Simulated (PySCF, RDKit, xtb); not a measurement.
# Solving CH3AlF2, step by step, part 4 of 4

Task: start from the formula CH3AlF2, draw up candidate structures, narrow them down in stages, and characterise the one that lies lowest at 298.15 K.

xtb, the unnamed code and PySCF; isolated molecules.

## (18) The anion at the same geometry (PBE0/def2-TZVPD)

input.xyz

```xyz
7

C      0.724766     0.137048     0.358619
Al    -0.833860     0.211901    -0.769864
F     -1.593117     1.636585    -1.150651
F     -1.498691    -1.153377    -1.437147
H      0.637906    -0.672840     1.099782
H      0.894404     1.085232     0.889830
H      1.620555    -0.076363    -0.247687
```

input.py

```python
from pyscf import gto, dft

mol = gto.M(
    atom='input.xyz',
    basis='def2-tzvpd',
    spin=1,
    charge=-1,
    max_memory=3720,
    verbose=3,
)

mf = dft.UKS(mol)
mf.xc = 'pbe0'
mf = mf.density_fit(auxbasis='def2-universal-jkfit')
mf.conv_tol = 1e-09
mf.grids.level = 3
mf.max_cycle = 100
mf.kernel()
if not mf.converged:
    mf = mf.newton().run(mf.mo_coeff, mf.mo_occ)
for _ in range(3):
    mo, _, stable, _ = mf.stability(return_status=True)
    if stable:
        break
    mf.kernel(mf.make_rdm1(mo, mf.mo_occ))

energy = mf.e_tot
print('E = %.10f Eh' % energy)
```

Run with:

```sh
OMP_NUM_THREADS=2 python input.py
```

Standard output:

```text
WARN: HOMO -0.0850433829769915 >= LUMO -0.0850433829769915

converged SCF energy = -481.943827081718  <S^2> = 0.75077915  2S+1 = 2.000779
<class 'pyscf.df.df_jk.DFUKS'> wavefunction is stable in the internal stability analysis
E = -481.9438270817 Eh
```

Run time: 2.6 min. Hardware: 2 threads of Intel Xeon at 2.70GHz, shared host; peak memory 0.79 GiB.

## (19) The triplet at the same geometry (PBE0/def2-TZVPD)

start.xyz

```xyz
7
CH3AlF2
C      0.724766     0.137048     0.358619
Al    -0.833860     0.211901    -0.769864
F     -1.593117     1.636585    -1.150651
F     -1.498691    -1.153377    -1.437147
H      0.637906    -0.672840     1.099782
H      0.894404     1.085232     0.889830
H      1.620555    -0.076363    -0.247687
```

job.py

```python
from pyscf import gto, dft

mol = gto.M(
    atom='start.xyz',
    max_memory=3720,
    basis='def2-tzvpd',
    verbose=3,
    spin=2,
)

ks = dft.UKS(mol, xc='pbe0')
ks = ks.density_fit(auxbasis='def2-universal-jkfit')
ks.grids.level = 3
ks.max_cycle = 100
ks.conv_tol = 1e-09
ks.kernel()
if not ks.converged:
    ks = ks.newton().run(ks.mo_coeff, ks.mo_occ)
for _ in range(3):
    mo, _, stable, _ = ks.stability(return_status=True)
    if stable:
        break
    ks.kernel(ks.make_rdm1(mo, ks.mo_occ))

etot = ks.e_tot
print('E = %.10f Eh' % etot)
```

Run with:

```sh
OMP_NUM_THREADS=2 python job.py
```

Standard output:

```text
WARN: HOMO -0.0850433829769915 >= LUMO -0.379551337106037

WARN: HOMO -0.115615726106859 >= LUMO -0.220350042449897

WARN: HOMO -0.119650249527908 >= LUMO -0.299445882396597

WARN: HOMO -0.129685883613206 >= LUMO -0.329258363253494

WARN: HOMO -0.12592379019933 >= LUMO -0.301100356186581

WARN: HOMO -0.127437643385797 >= LUMO -0.299610595767057

WARN: HOMO -0.12713057770118 >= LUMO -0.298507467966303

WARN: HOMO -0.126878958255496 >= LUMO -0.297926916601313

WARN: HOMO -0.127026978784599 >= LUMO -0.298056647377166

WARN: HOMO -0.126996773356915 >= LUMO -0.298038376543929

WARN: HOMO -0.126998033810004 >= LUMO -0.298037950717585

WARN: HOMO -0.126989667096773 >= LUMO -0.298030636895604

WARN: HOMO -0.126986881008655 >= LUMO -0.298034356797885

WARN: HOMO -0.126984917056838 >= LUMO -0.298033066304555

WARN: HOMO -0.12698470221342 >= LUMO -0.298030711170341

WARN: HOMO -0.126985502882519 >= LUMO -0.298032765685832

converged SCF energy = -481.708937964062  <S^2> = 2.0050451  2S+1 = 3.0033615
<class 'pyscf.df.df_jk.DFUKS'> wavefunction is stable in the internal stability analysis
E = -481.7089379641 Eh
```

Wall time 2.3 min (2 threads of Intel Xeon at 2.70GHz, shared host); peak memory 0.79 GiB.

## (20) Stability of the closed-shell solution (PBE0/def2-SVP)

calc.py

```python
from pyscf import gto, dft

mol = gto.M(
    atom='''
C        0.724766       0.137048       0.358619
Al      -0.833860       0.211901      -0.769864
F       -1.593117       1.636585      -1.150651
F       -1.498691      -1.153377      -1.437147
H        0.637906      -0.672840       1.099782
H        0.894404       1.085232       0.889830
H        1.620555      -0.076363      -0.247687
''',
    verbose=3,
    max_memory=3720,
    basis='def2-svp',
    spin=0,
)

mf = dft.RKS(mol, xc='pbe0')
mf = mf.density_fit(auxbasis='def2-universal-jkfit')
mf.max_cycle = 100
mf.grids.level = 3
mf.kernel()
if not mf.converged:
    mf = mf.newton().run(mf.mo_coeff, mf.mo_occ)

e_final = mf.e_tot
print('E = %.10f Eh' % e_final)
mo_i, mo_e, stable_i, stable_e = mf.stability(internal=True, external=True, return_status=True)
print('stable: internal', stable_i, 'external', stable_e)
```

Run with:

```sh
OMP_NUM_THREADS=2 python calc.py
```

Standard output:

```text
converged SCF energy = -481.565526560973
E = -481.5655265610 Eh
<class 'pyscf.df.df_jk.DFRKS'> wavefunction is stable in the internal stability analysis
<class 'pyscf.df.df_jk.DFRKS'> wavefunction is stable in the real -> complex stability analysis
<class 'pyscf.df.df_jk.DFRKS'> wavefunction is stable in the RHF/RKS -> UHF/UKS stability analysis
stable: internal True external True
```

Run time: 35 s. Hardware: 2 threads of Intel Xeon at 2.70GHz, shared host; peak memory 0.45 GiB.

## (21) What came out

This closing draws on all 4 parts.

| quantity | value |
| --- | --- |
| lowest structure found | [CH3][Al]([F])[F], singlet |
| next finalist | [F][AlH]1[CH2][F]1 ‡, singlet, 72.7 kcal/mol higher in G |
| share at equilibrium, among the finalists | 100.0 % |
| funnel | 19 starts, 9 minima at GFN2-xTB from these starts (13 with those found later), 8 screening runs, 1 rescued, 3 relaxed, 3 ranked |
| lowest excitation (TD-B3LYP/def2-SVPD) | 7.32 eV (f = 0.198) |
| lowest triplet excitation, same level, Tamm-Dancoff | 6.52 eV |

In words: `[CH3][Al]([F])[F]` comes out lowest. The margin of 72.7 kcal/mol over the next finalist is beyond the usual error of the last level; it says nothing of structures that weren't ranked. GFN2-xTB, HF/STO-3G, r2SCAN-D4/def2-SVP, PBE0-D3(BJ)/def2-SVP, HF/def2-SVP and MP2/def2-SVP already put its bonding pattern lowest among the structures in one piece. The search is not exhaustive (a finite list of starts, one conformer a finalist), so a lower isomer can't be ruled out. Patterns outside the rules of the enumeration were met only by chance.

‡ marks the bonded skeleton alone, with all bonds drawn single: no Lewis structure was assigned that passes a check against the bond lengths.
